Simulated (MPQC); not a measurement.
**BPH4 (SMILES BP), step by step**

Wanted: a series of 14 runs (HF/def2-SVP, UHF/def2-SVP) of BH4P and its partners. The setting varied is the SCF convergence threshold. 

The results are computed with MPQC 2.3.1.

12 further runs of the same task are left out: 1 that didn't finish, 11 set aside as unsound or not needed. Runs told in other sessions of the task aren't counted.

**1. The molecule**

The species is BPH4 (6 atoms), meant as a singlet with charge 0. SMILES: `BP`. Geometry: relaxed at GFN2-xTB.

Bond lengths: B1–P2 1.841 Å, B1–H3 1.169 Å, B1–H4 1.169 Å, P2–H5 1.378 Å, P2–H6 1.378 Å. Angles: B1–P2–H5 103.7°, B1–P2–H6 103.7°, P2–B1–H3 119.5°, P2–B1–H4 119.5°, H5–P2–H6 96.8°, H3–B1–H4 120.3°.

**2. The energy at HF/def2-SVP (run 1)**

File mol.in:

```
molecule<Molecule>: (
    symmetry = c1
    unit = angstrom
    { atoms geometry } = {
        B  [ 0.002660    -0.867960     0.118880 ]
        P  [ 0.378740     0.928770     0.259630 ]
        H  [ -0.777460    -1.351190     0.842930 ]
        H  [ 0.659230    -1.540870    -0.575930 ]
        H  [ 0.599110     1.319050    -1.043720 ]
        H  [ -0.862270     1.512200     0.398210 ]
    }
)
basis<GaussianBasisSet>: (
    name = "def2-SVP"
    molecule = $:molecule
    basisdir = "."
    puream = yes
)
mpqc: (
    checkpoint = no
    savestate = no
    restart = no
    do_energy = yes
    do_gradient = no
    optimize = no
    mole<CLHF>: (
        molecule = $:molecule
        basis = $:basis
        total_charge = 0
        memory = 1000000000
        print_evals = yes
        print_npa = yes
        maxiter = 70
        value_accuracy = 1e-05
        guess_wavefunction<CLHF>: (
            molecule = $:molecule
            total_charge = 0
            memory = 1000000000
            value_accuracy = 1e-3
            basis<GaussianBasisSet>: (
                name = "3-21G"
                molecule = $:molecule
            )
        )
    )
)
```

The basis set def2-SVP is read from a file made from the Basis Set Exchange's data (not shown).

The run is started by

```bash
$ mpqc mol.in > mol.out
```

Standard output:

```text
MPQC: Massively Parallel Quantum Chemistry
[...]
      CLSCF::init: total charge = 0
[...]
      nbasis = 30
[...]
      iter     1 energy = -365.3279658771 delta = 2.46021e-01
[...]
  LUMO is    13   A =   0.069390
  total scf energy = -367.5952012385
Value of the MolecularEnergy: -367.5952012385
[...]
      symmetry = c1
[...]
```

It took 2.1 s on 1 thread of Arm Neoverse N1, shared host.

**3. The B atom: the energy at UHF/def2-SVP (run 2)**

File mol.in:

```
molecule<Molecule>: (
    symmetry = c1
    unit = angstrom
    { atoms geometry } = {
        B  [ 0.000000     0.000000     0.000000 ]
    }
)
basis<GaussianBasisSet>: (
    name = "def2-SVP"
    molecule = $:molecule
    basisdir = "."
    puream = yes
)
mpqc: (
    checkpoint = no
    savestate = no
    restart = no
    do_energy = yes
    do_gradient = no
    optimize = no
    mole<UHF>: (
        molecule = $:molecule
        basis = $:basis
        total_charge = 0
        multiplicity = 2
        memory = 1000000000
        print_evals = yes
        print_npa = yes
        maxiter = 70
        value_accuracy = 1e-05
        guess_wavefunction<UHF>: (
            molecule = $:molecule
            total_charge = 0
            multiplicity = 2
            memory = 1000000000
            value_accuracy = 1e-3
            basis<GaussianBasisSet>: (
                name = "3-21G"
                molecule = $:molecule
            )
        )
    )
)
```

The basis set def2-SVP is read from a file made from the Basis Set Exchange's data (not shown).

Run the same way, it converges to -24.50055 Eh (log not shown).

Runs 3 to 13 aren't shown in full; the table further down has their settings and results.

**4. The P atom: a single-point energy at UHF/def2-SVP (run 14)**

mol.in, as its differences from that of step 3:

```diff
@@ -4,3 +4,3 @@
     { atoms geometry } = {
-        B  [ 0.000000     0.000000     0.000000 ]
+        P  [ 0.000000     0.000000     0.000000 ]
     }
@@ -24,3 +24,3 @@
         total_charge = 0
-        multiplicity = 2
+        multiplicity = 4
         memory = 1000000000
@@ -29,3 +29,3 @@
         maxiter = 70
-        value_accuracy = 1e-05
+        value_accuracy = 1e-10
         guess_wavefunction<UHF>: (
@@ -33,3 +33,3 @@
             total_charge = 0
-            multiplicity = 2
+            multiplicity = 4
             memory = 1000000000
```

The basis set def2-SVP is read from a file made from the Basis Set Exchange's data (not shown).

Run the same way, it converges to -340.59744 Eh (log not shown).

**5. The series**

| run | level | SCF convergence threshold | partner | energy (Eh) | wall time |
| --- | --- | --- | --- | --- | --- |
| 1 | HF/def2-SVP | 1e-05 | base | -367.595201 | 2.1 s |
| 2 | UHF/def2-SVP | 1e-05 | atoms | -24.500553 | 0.12 s |
| 3 | UHF/def2-SVP | 1e-05 | atoms | -0.499278 | 0.12 s |
| 4 | UHF/def2-SVP | 1e-05 | atoms | -340.597445 | 0.12 s |
| 5 | HF/def2-SVP | 1e-06 | base | -367.595201 | 2.6 s |
| 6 | UHF/def2-SVP | 1e-06 | atoms | -24.500553 | 0.12 s |
| 7 | UHF/def2-SVP | 1e-06 | atoms | -0.499278 | 0.12 s |
| 8 | UHF/def2-SVP | 1e-06 | atoms | -340.597445 | 0.12 s |
| 9 | HF/def2-SVP | 1e-08 | base | -367.595201 | 3.6 s |
| 10 | UHF/def2-SVP | 1e-08 | atoms | -340.597445 | 0.14 s |
| 11 | HF/def2-SVP | 1e-10 | base | -367.595201 | 4.5 s |
| 12 | UHF/def2-SVP | 1e-10 | atoms | -24.500555 | 0.14 s |
| 13 | UHF/def2-SVP | 1e-10 | atoms | -0.499278 | 0.12 s |
| 14 | UHF/def2-SVP | 1e-10 | atoms | -340.597445 | 0.14 s |

Convergence of the total energy of singlet BPH4 with the SCF convergence threshold, against the last point:

| SCF convergence threshold | from the last (mEh) | wall time |
| --- | --- | --- |
| 1e-05 | +0.000 | 2.1 s |
| 1e-06 | +0.000 | 2.6 s |
| 1e-08 | +0.000 | 3.6 s |
| 1e-10 | +0.000 | 4.5 s |


Convergence of the HOMO energy of singlet BPH4 with the SCF convergence threshold, against the last point:

| SCF convergence threshold | from the last (eV) | wall time |
| --- | --- | --- |
| 1e-05 | -0.0001 | 2.1 s |
| 1e-06 | -0.0000 | 2.6 s |
| 1e-08 | +0.0000 | 3.6 s |
| 1e-10 | +0.0000 | 4.5 s |

**6. Outcome**

| quantity | value |
| --- | --- |
| P atom, run 14: total energy | -340.59744 Eh |
| P atom, run 14: ⟨S²⟩ | 3.750 |
| electronic atomisation energy | 13.608 eV |

Taking the molecule apart into free atoms costs 13.61 eV (1313 kJ/mol), before zero-point energy and without spin-orbit coupling. Hartree–Fock lacks the correlation of the bonding pairs, which as a rule makes this value much too low; in minimal bases other errors can mask that. All runs together took 14 s, the longest 4.5 s.
